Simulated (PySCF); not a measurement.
# One shape, several levels: triplet CH2I2

Wanted: a comparison of 6 runs (UHF/3-21G, U-wB97M-V/def2-SVP, U-wB97X/def2-SVP, UCAM-B3LYP/def2-SVP, UPBE0/def2-SVP, USCS-MP2/def2-SVP) of triplet CH2I2. Input form: a Python script.

The calculation is run with PySCF 2.14.0.

3 further runs of the same task are left out: 3 set aside as unsound or not needed.

**1. The structure to begin with**

The species is CH2I2 (5 atoms), meant as a triplet with charge 0. SMILES of the parent species: `ICI`. Geometry: relaxed at PBE0-D4/def2-TZVP. That shape belongs to the parent species and isn't relaxed for this state.

Bond lengths: I1–C2 2.122 Å, C2–I3 2.122 Å, C2–H4 1.084 Å, C2–H5 1.084 Å. Angles: I1–C2–I3 115.2°, I1–C2–H4 107.5°, I1–C2–H5 107.5°, I3–C2–H4 107.5°, I3–C2–H5 107.5°, H4–C2–H5 111.7°.

**2. A single-point energy at UHF/3-21G (run 1)**

Contents of job.py:

```python
from pyscf import gto

mol = gto.M(
    atom='''
I     -0.649400    -0.998600     1.624400
C     -0.133200     0.090700    -0.122200
I      1.923900     0.045000    -0.642100
H     -0.403500     1.126400     0.047700
H     -0.688000    -0.337100    -0.949100
''',
    max_memory=1860,
    charge=0,
    verbose=3,
    spin=2,
    basis='3-21g',
)

mf = mol.UHF()
mf.conv_tol = 1e-10
mf.kernel()
if not mf.converged:
    mf = mf.newton().run(mf.mo_coeff, mf.mo_occ)

etot = mf.e_tot
print('E(%s) = %.9f' % ('HF', etot))
```

On the command line:

```sh
OMP_NUM_THREADS=1 python job.py
```

The program printed:

```text
WARN: HOMO -0.0599541953177221 >= LUMO -0.346726085836629

converged SCF energy = -13813.2327198028  <S^2> = 2.0190499  2S+1 = 3.0126732
E(HF) = -13813.232719803
```

It took 1.7 s on 1 thread of Arm Neoverse V2, shared host; peak memory 0.15 GiB.

**3. The energy at U-wB97M-V/def2-SVP (core potential) (run 2)**

Contents of input.xyz:

```xyz
5
CH2I2
I     -0.649400    -0.998600     1.624400
C     -0.133200     0.090700    -0.122200
I      1.923900     0.045000    -0.642100
H     -0.403500     1.126400     0.047700
H     -0.688000    -0.337100    -0.949100
```

Contents of input.py:

```python
from pyscf import gto, dft

mol = gto.M(
    atom='input.xyz',
    spin=2,
    ecp={'I': 'def2-svp'},
    basis='def2-svp',
    max_memory=1860,
    verbose=3,
    charge=0,
)

mf = dft.UKS(mol)
mf.xc = 'wb97m-v'
mf.nlcgrids.level = 1
mf.conv_tol = 1e-10
mf.grids.level = 5
mf.kernel()
if not mf.converged:
    mf = mf.newton().run(mf.mo_coeff, mf.mo_occ)

etot = mf.e_tot
print('E = %.10f Eh' % etot)
```

On the command line:

```sh
OMP_NUM_THREADS=1 python input.py
```

The program printed:

```text
WARN: HOMO -1.03170503930085 >= LUMO -1.20769800452083

WARN: HOMO -0.0302721893102014 >= LUMO -0.0527269584480856

WARN: HOMO -0.0329326560043981 >= LUMO -0.0884549255425107

WARN: HOMO -0.195327649896182 >= LUMO -0.306607203383516

WARN: HOMO -0.174774088052915 >= LUMO -0.184089471092701

converged SCF energy = -634.432329461314  <S^2> = 2.0070877  2S+1 = 3.0047214
E = -634.4323294613 Eh
```

Run time: 2.5 min. Hardware: 1 thread of Arm Neoverse V2, shared host; peak memory 0.45 GiB.

Runs 3 to 5 aren't shown in full; the table further down has their settings and results.

**4. The energy at USCS-MP2/def2-SVP (core potential) (run 6)**

Contents of geometry.xyz:

```xyz
5
CH2I2
I     -0.649400    -0.998600     1.624400
C     -0.133200     0.090700    -0.122200
I      1.923900     0.045000    -0.642100
H     -0.403500     1.126400     0.047700
H     -0.688000    -0.337100    -0.949100
```

Contents of input.py:

```python
from pyscf import gto, scf, mp

mol = gto.M(
    atom='geometry.xyz',
    spin=2,
    max_memory=1860,
    ecp={'I': 'def2-svp'},
    basis='def2-svp',
    verbose=3,
    charge=0,
)

mf = scf.UHF(mol)
mf.conv_tol = 1e-10
mf.kernel()
if not mf.converged:
    mf = mf.newton().run(mf.mo_coeff, mf.mo_occ)

pt = mp.MP2(mf, frozen=9).run()
e_tot = mf.e_tot + 1.2 * pt.e_corr_os + pt.e_corr_ss / 3
print('E(%s) = %.9f' % ('SCS-MP2', e_tot))
```

On the command line:

```sh
OMP_NUM_THREADS=1 python input.py
```

The program printed:

```text
WARN: HOMO -0.974251913621048 >= LUMO -1.20509001833689

WARN: HOMO -0.0290204689184126 >= LUMO -0.0706356882685067

WARN: HOMO -0.11539067728263 >= LUMO -0.174728006918292

converged SCF energy = -632.131859474339  <S^2> = 2.0256146  2S+1 = 3.017028
E(UMP2) = -632.516825139043  E_corr = -0.384965664704611
E(SCS-UMP2) = -632.497312127084  E_corr = -0.365452652744881
E(SCS-MP2) = -632.497312127
```

Run time: 2.6 s. Hardware: 1 thread of Arm Neoverse V2, shared host; peak memory 0.19 GiB.

**5. All runs side by side**

```
run                                 level  core potential  integration grid    energy (Eh)  dipole moment (D) of the reference  HOMO energy (eV)  LUMO energy (eV)  wall time
  1                             UHF/3-21G               –                 –  -13813.232720                                1.57             -5.54             -3.58      1.7 s
  2   U-wB97M-V/def2-SVP (core potential)        def2-svp                 5    -634.432329                                0.95             -5.17             -4.48    2.5 min
  3     U-wB97X/def2-SVP (core potential)        def2-svp                 5    -634.575358                                0.99             -5.30             -4.45       46 s
  4  UCAM-B3LYP/def2-SVP (core potential)        def2-svp                 5    -634.494816                                1.13             -4.62                 –       42 s
  5       UPBE0/def2-SVP (core potential)        def2-svp                 5    -634.504584                                1.10             -3.65                 –       26 s
  6    USCS-MP2/def2-SVP (core potential)        def2-svp                 –    -632.497312                                1.52             -5.86             -2.75      2.6 s
```

**6. What came out**

| quantity | value |
| --- | --- |
| run 6: total energy | -632.49731 Eh |
| run 6: dipole moment (Hartree–Fock density) | 1.52 D |
| run 6: HOMO energy (Hartree–Fock orbitals) (highest over α and β) | -5.86 eV |
| run 6: LUMO energy (Hartree–Fock orbitals) (lowest over α and β) | -2.75 eV |
| run 6: correlation energy (9 core orbitals frozen) | -365.5 mEh |
| run 6: ⟨S²⟩ of the reference determinant | 2.026 |

Over runs 1, 2, 3, 4, 5 the dipole moment (its size) runs from 0.95 D (U-wB97M-V/def2-SVP) to 1.57 D (UHF/3-21G). The two ends differ in method and basis and core potential. Totals of different functionals can't be ranked against each other. Some runs of one species differ in core potentials or relativity; totals across that change don't compare. In run 1 relativity is left out where basis or elements ask for it. All runs together took 4.4 min, the longest 2.5 min.
